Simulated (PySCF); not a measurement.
# C₈H₇O+: runs on many settings, part 2 of 2

PySCF 2.14.0. Atoms count from 0. The steps go on from the part before.

## Step 4: Spin-spin couplings: PW91/STO-3G

Job settings and geometry (Å):

```
{"job": {"kind": "j", "xc": "PW91", "basis": "STO-3G", "scf": {"conv": 1e-11}, "grid": 1}, "charge": 1, "multiplicity": 1}
C     -2.619351     1.508707     0.369178
C     -1.755138     0.406582     0.698948
C     -1.479641    -0.728962     1.399082
C     -0.522785    -0.264756     0.490251
C      0.696956    -0.384873    -0.131953
C      1.708255    -1.347456     0.012195
C      2.722152    -0.979604    -0.864411
C      2.282396     0.173372    -1.490134
O      1.091692     0.532631    -1.065554
H     -2.192224     2.428468     0.779254
H     -2.661934     1.649056    -0.712218
H     -3.617972     1.369845     0.778645
H     -1.753084    -1.467536     2.115950
H      1.683842    -2.191198     0.672051
H      3.654209    -1.480126    -1.029359
H      2.755026     0.784793    -2.238095
```

Level: PW91/STO-3G indirect spin-spin coupling, non-relativistic, gas phase.

What it wrote:

```text
final grid: 63928 points
cycle   1  E = -378.9804587380  dE =  2.030e+00  |g| = 3.700e-01  |ddm| = 5.866e+00
cycle   2  E = -378.8727874780  dE =  1.077e-01  |g| = 6.998e-01  |ddm| = 1.451e+00
cycle   3  E = -379.0162068308  dE = -1.434e-01  |g| = 1.876e-01  |ddm| = 1.043e+00
cycle   4  E = -379.0276278577  dE = -1.142e-02  |g| = 4.678e-02  |ddm| = 3.194e-01
cycle   5  E = -379.0282292228  dE = -6.014e-04  |g| = 1.995e-02  |ddm| = 8.182e-02
cycle   6  E = -379.0283561706  dE = -1.269e-04  |g| = 6.423e-03  |ddm| = 3.733e-02
cycle   7  E = -379.0283699655  dE = -1.379e-05  |g| = 1.994e-03  |ddm| = 1.214e-02
cycle   8  E = -379.0283713485  dE = -1.383e-06  |g| = 6.129e-04  |ddm| = 3.719e-03
cycle   9  E = -379.0283714572  dE = -1.088e-07  |g| = 2.311e-04  |ddm| = 1.083e-03
cycle  10  E = -379.0283714749  dE = -1.762e-08  |g| = 5.052e-05  |ddm| = 3.637e-04
cycle  11  E = -379.0283714755  dE = -6.592e-10  |g| = 2.108e-05  |ddm| = 8.855e-05
cycle  12  E = -379.0283714757  dE = -1.396e-10  |g| = 6.052e-06  |ddm| = 3.317e-05
cycle  13  E = -379.0283714757  dE = -6.480e-12  |g| = 4.506e-06  |ddm| = 1.443e-05
cycle  14  E = -379.0283714757  dE = -6.935e-12  |g| = 8.699e-07  |ddm| = 7.174e-06
converged SCF energy = -379.0283714757

Indirect spin-spin couplings (Hz)
  i      j    bonds     total        FC       PSO       DSO        SD
  0 C    9 H    1     99.560    98.826     0.039     0.695         -
  0 C   10 H    1    103.930   103.222     0.019     0.689         -
  0 C   11 H    1    109.202   108.533     0.009     0.660         -
  0 C   12 H    3     -0.440     0.021    -0.089    -0.372         -
  0 C   13 H    5     -0.153     0.027     0.016    -0.195         -
  0 C   14 H    6     -0.175    -0.002     0.018    -0.191         -
  1 C    9 H    2     -6.107    -6.021    -0.021    -0.065         -
  1 C   10 H    2     -5.992    -5.734    -0.165    -0.092         -
  1 C   11 H    2     -5.038    -4.592    -0.312    -0.134         -
  1 C   12 H    2     -3.971    -2.851    -0.400    -0.720         -
  1 C   13 H    4     -0.447    -0.264     0.043    -0.226         -
  1 C   15 H    5     -0.219    -0.000    -0.008    -0.210         -
  2 C    9 H    3      4.200     4.572    -0.006    -0.366         -
  2 C   10 H    3      4.883     5.357    -0.039    -0.436         -
  2 C   11 H    3      2.707     3.152    -0.275    -0.170         -
  2 C   12 H    1    173.679   173.964    -1.150     0.865         -
  2 C   13 H    4     -0.300    -0.221    -0.144     0.065         -
  3 C    9 H    3      0.298     0.466    -0.025    -0.144         -
  3 C   10 H    3      1.630     1.814    -0.103    -0.081         -
  3 C   11 H    3      5.678     6.131    -0.053    -0.400         -
  3 C   12 H    2     -3.042    -2.129    -0.304    -0.609         -
  3 C   13 H    3      0.074     0.073    -0.024     0.026         -
  3 C   15 H    4     -0.220     0.033     0.110    -0.363         -
  4 C    9 H    4     -0.163    -0.047    -0.062    -0.054         -
  4 C   11 H    4     -0.263    -0.037     0.010    -0.235         -
  4 C   12 H    3     -1.216    -0.811    -0.180    -0.225         -
  4 C   13 H    2      2.620     3.462    -0.625    -0.216         -
  4 C   14 H    3      4.634     5.146    -0.004    -0.508         -
  4 C   15 H    3      6.352     6.998    -0.021    -0.625         -
  5 C   13 H    1    142.141   141.678    -0.587     1.050         -
  5 C   14 H    2     -1.632    -0.293    -0.920    -0.420         -
  5 C   15 H    3      2.413     3.238    -0.219    -0.607         -
  6 C    9 H    6     -0.275    -0.118    -0.002    -0.156         -
  6 C   10 H    6     -0.211    -0.058    -0.006    -0.147         -
  6 C   11 H    6     -0.172     0.016     0.016    -0.204         -
  6 C   13 H    2     -1.741    -0.426    -0.905    -0.409         -
  6 C   14 H    1    145.138   144.404    -0.276     1.010         -
  6 C   15 H    2      2.192     3.420    -0.777    -0.451         -
  7 C    9 H    6      0.240     0.375    -0.007    -0.127         -
  7 C   11 H    6     -0.210    -0.011     0.021    -0.220         -
  7 C   12 H    5     -0.550    -0.341     0.065    -0.273         -
  7 C   13 H    3      4.258     5.006    -0.173    -0.576         -
  7 C   14 H    2      2.106     3.271    -0.793    -0.373         -
  7 C   15 H    1    152.686   151.963    -0.416     1.138         -
  8 O   13 H    3      0.888     0.219     0.369     0.300         -
  8 O   14 H    3      0.550    -0.089     0.324     0.315         -
  8 O   15 H    2    -10.471   -11.940     1.317     0.152         -
  9 H   10 H    2    -18.228   -16.475     0.618    -2.371         -
  9 H   11 H    2    -14.621   -12.608     0.663    -2.676         -
  9 H   12 H    4     -2.944    -1.730     0.203    -1.417         -
  9 H   13 H    6     -0.715    -0.146     0.124    -0.693         -
  9 H   14 H    7     -0.554     0.010     0.102    -0.665         -
  9 H   15 H    7     -0.554    -0.215     0.031    -0.370         -
 10 H   11 H    2    -11.678    -9.530     0.681    -2.830         -
 10 H   12 H    4     -2.151    -0.753     0.236    -1.635         -
 10 H   13 H    6     -0.682    -0.088     0.131    -0.725         -
 10 H   14 H    7     -0.537     0.019     0.096    -0.652         -
 10 H   15 H    7     -0.366    -0.125     0.001    -0.241         -
 11 H   12 H    4      0.487     1.131    -0.016    -0.628         -
 11 H   13 H    6     -0.605    -0.031     0.131    -0.705         -
 11 H   14 H    7     -0.571     0.057     0.132    -0.759         -
 11 H   15 H    7     -0.600     0.009     0.122    -0.731         -
 12 H   13 H    5      0.238     0.054    -0.120     0.305         -
 12 H   14 H    6     -0.549     0.091     0.107    -0.746         -
 12 H   15 H    6     -0.699     0.183     0.159    -1.042         -
 13 H   14 H    3      1.851     2.945    -0.053    -1.040         -
 13 H   15 H    4     -1.550     0.456     0.240    -2.246         -
 14 H   15 H    3     -0.116     1.009    -0.014    -1.111         -
```

It took 11 s on 1 thread of Arm Neoverse N1, shared host; peak memory 0.45 GiB.

The basis is not made for couplings: without tight functions at the nuclei these values are rough.

A choice of the couplings up to four bonds, sorted by the number of bonds, with means over like pairs; isotopes 13C, 1H, 17O:

```csv
pair,bonds,J (Hz),Fermi contact (Hz),dihedral (°)
C2–H12,1,173.7,174.0,–
C7–H15,1,152.7,152.0,–
C6–H14,1,145.1,144.4,–
C5–H13,1,142.1,141.7,–
C0–H9,1,104.2,103.5,–
H9–H10,2,-14.8,-12.9,–
O8–H15,2,-10.5,-11.9,–
C1–H9,2,-5.7,-5.4,–
C1–H12,2,-4.0,-2.9,–
C3–H12,2,-3.0,-2.1,–
C4–H13,2,2.6,3.5,–
C6–H15,2,2.2,3.4,–
C7–H14,2,2.1,3.3,–
C6–H13,2,-1.7,-0.4,–
C4–H15,3,6.4,7.0,180
C4–H14,3,4.6,5.1,-180
C7–H13,3,4.3,5.0,180
C2–H9,3,3.9,4.4,–
C3–H9,3,2.5,2.8,–
C5–H15,3,2.4,3.2,-180
H13–H14,3,1.9,2.9,0
C4–H12,3,-1.2,-0.8,0
H13–H15,4,-1.6,0.5,–
H9–H12,4,-1.5,-0.5,–
```

The spin-dipole term was not solved, so all couplings lack that part.

The response was solved for the nuclei of H alone, so couplings that need other nuclei can be missing.

Quadrupole couplings from the field gradients of the same density:

```csv
atom,isotope,eQq/h (MHz),η
O8,17O,-8.996,0.04
```

Joined with the shifts from before (LDA/ANO-RCC-VDZP, unscaled), the couplings predict the line list below for 600 MHz.

¹H NMR δ 9.90 (q, J = 1.5 Hz, 1H), 9.16 (d, J = 1.6 Hz, 1H), 9.05 (t, J = 1.7 Hz, 1H), 8.17 (d, J = 1.9 Hz, 1H), 3.40 (d, J = 1.5 Hz, 3H).

## Step 5: Nuclear shieldings: PBE0/pcSseg-1 in benzene

Same as in step 4 but for these lines:

```diff
@@ -1,2 +1,2 @@
-{"job": {"kind": "j", "xc": "PW91", "basis": "STO-3G", "scf": {"conv": 1e-11}, "grid": 1}, "charge": 1, "multiplicity": 1}
+{"job": {"kind": "nmr", "xc": "PBE0", "basis": "pcSseg-1", "solvent": "benzene", "pop": false}, "charge": 1, "multiplicity": 1}
 C     -2.619351     1.508707     0.369178
```

Method: GIAO PBE0/pcSseg-1 NMR shielding, non-relativistic, IEF-PCM benzene.

What it wrote:

```text
coarse grid: 14120 points
cycle   1  E = -383.3882326644  dE =  2.140e+00  |g| = 4.276e-01  |ddm| = 3.955e+00
cycle   2  E = -383.3715767209  dE =  1.666e-02  |g| = 5.308e-01  |ddm| = 8.898e-01
cycle   3  E = -383.4283593848  dE = -5.678e-02  |g| = 6.909e-02  |ddm| = 4.096e-01
cycle   4  E = -383.4289577117  dE = -5.983e-04  |g| = 3.970e-02  |ddm| = 7.475e-02
cycle   5  E = -383.4293072511  dE = -3.495e-04  |g| = 8.625e-03  |ddm| = 3.964e-02
cycle   6  E = -383.4293233200  dE = -1.607e-05  |g| = 3.501e-03  |ddm| = 9.996e-03
cycle   7  E = -383.4293262231  dE = -2.903e-06  |g| = 6.687e-04  |ddm| = 3.198e-03
final grid: 138480 points
cycle   8  E = -383.4927947559  dE = -2.832e-05  |g| = 1.050e-02  |ddm| = 5.249e-02
cycle   9  E = -383.4927677913  dE =  2.696e-05  |g| = 1.624e-02  |ddm| = 1.707e-02
cycle  10  E = -383.4928159367  dE = -4.815e-05  |g| = 2.126e-03  |ddm| = 1.067e-02
cycle  11  E = -383.4928169718  dE = -1.035e-06  |g| = 2.817e-04  |ddm| = 1.901e-03
cycle  12  E = -383.4928169862  dE = -1.441e-08  |g| = 1.382e-04  |ddm| = 3.371e-04
cycle  13  E = -383.4928169908  dE = -4.576e-09  |g| = 2.803e-05  |ddm| = 1.482e-04
cycle  14  E = -383.4928169910  dE = -1.635e-10  |g| = 1.135e-05  |ddm| = 3.749e-05
converged SCF energy = -383.4928169910

GIAO shielding tensors (ppm)
atom      isotropic    diamagn.    paramagn.     s11        s22        s33       span
  0 C      172.822     249.855     -77.033    150.738    181.401    186.328     35.590
  1 C       14.895     265.031    -250.136   -128.184    -14.956    187.825    316.010
  2 C       35.345     256.228    -220.883    -81.673     -3.818    191.528    273.201
  3 C       31.708     241.176    -209.467    -71.242    -32.717    199.084    270.326
  4 C       44.259     251.568    -207.310     -2.793     40.160     95.409     98.203
  5 C       33.627     252.140    -218.513    -59.644      0.982    159.544    219.188
  6 C       59.194     259.314    -200.120    -21.214     39.375    159.421    180.635
  7 C       14.793     248.241    -233.448    -75.963     13.133    107.207    183.170
  8 O       16.904     397.483    -380.579   -159.409    -48.778    258.900    418.309
  9 H       28.432      27.343       1.089     24.447     25.874     34.974     10.527
 10 H       28.172      28.821      -0.649     23.472     26.754     34.290     10.819
 11 H       28.100      23.623       4.477     23.153     26.659     34.487     11.334
 12 H       22.451      33.541     -11.090     21.285     21.716     24.354      3.069
 13 H       22.836      31.770      -8.934     21.038     21.926     25.545      4.507
 14 H       23.946      29.566      -5.620     21.761     24.619     25.457      3.695
 15 H       22.827      27.975      -5.148     19.804     23.860     24.819      5.015
```

Run time: 38 s. Hardware: 1 thread of Arm Neoverse N1, shared host; peak memory 1 GiB.

This run: δ C7 172.5, C1 172.4, C3 155.6, C5 153.7, H12 9.25, H15 8.88 ppm.

## Step 6: Spin-spin couplings: PBE00/pcSseg-0

Same as in step 5 but for these lines:

```diff
@@ -1,2 +1,2 @@
-{"job": {"kind": "nmr", "xc": "PBE0", "basis": "pcSseg-1", "solvent": "benzene", "pop": false}, "charge": 1, "multiplicity": 1}
+{"job": {"kind": "j", "xc": "PBE00", "basis": "pcSseg-0", "scf": {"diis": false, "max_cycle": 97}}, "charge": 1, "multiplicity": 1}
 C     -2.619351     1.508707     0.369178
```

Level: PBE00/pcSseg-0.

What it wrote:

```text
KeyError: "LibXCFunctional: name 'PBE00' not found."
```

Run time: 0.38 s. Hardware: 1 thread of Arm Neoverse N1, shared host; peak memory 0.36 GiB.

Diagnosis: No functional is called PBE00: the name is misspelt. The remedy is to type the name correctly.

## Step 7: Side by side: NMR shifts

Shifts (ppm) of some atoms, chosen among heavy atoms and hydrogens apart, with basis size and wall time:

```csv
run,C7,C3,C5,C2,H12,H14,O8,functions,time
LDA/ANO-RCC-VDZP,166.1,148.3,146.4,144.8,9.90,8.17,312.0,161,2 min
PBE0/pcSseg-1 in benzene,172.5,155.6,153.7,152.0,9.25,7.76,323.2,188,38 s
```

## Step 8: Results

What follows sums up all 2 parts.

| quantity | value |
| --- | --- |
| lowest singlet (PBE0/3-21G) | 4.90 eV (253 nm), f = 0.598 |
| ¹³C shifts against TMS (LDA/ANO-RCC-VDZP) | 169.2, 166.1, 148.3, 146.4, 144.8, 140.4, 126.5, 8.8 ppm |
| ¹H shifts against TMS (LDA/ANO-RCC-VDZP, means over atoms taken as alike) | 9.90, 9.16, 9.05, 8.17, 3.40 ppm |
| ¹⁷O shifts against H2O (LDA/ANO-RCC-VDZP) | 312.0 ppm |
| largest coupling of the table (PW91/STO-3G) | ¹J(C,H) C2–H12, 173.7 Hz |
| range of the shift of O8 | 312.0 to 323.2 ppm |
| property runs in this session | 5, of which 1 failed and 1 gave unsound results |

What this shows: Single values in the summary come from the first run of each kind that ended normally (PBE0/3-21G; LDA/ANO-RCC-VDZP; PW91/STO-3G), which need not be the best level. A minimal basis gives no usable values, so read them as a test of settings alone. The lowest singlet, at 4.90 eV, is HOMO→LUMO 0.95 and is bright. At LDA/ANO-RCC-VDZP: The widest tensor belongs to O8: span 398 ppm, with a paramagnetic part of -368 ppm. NICS(1)zz of -23 ppm above the planar ring from C4 marks a diatropic (aromatic) ring current. Of the pairs tabulated at PW91/STO-3G, C2–H12 couples most strongly (173.7 Hz; Fermi contact 174.0 Hz). Couplings across rotatable bonds belong to this one conformer; where others are populated, the observed values are averages. In ppm, O8 moves most: its shift spreads over 11.3 ppm, from 312.0 (LDA/ANO-RCC-VDZP) to 323.2 (PBE0/pcSseg-1 in benzene). Couplings from bases without tight functions are rough.
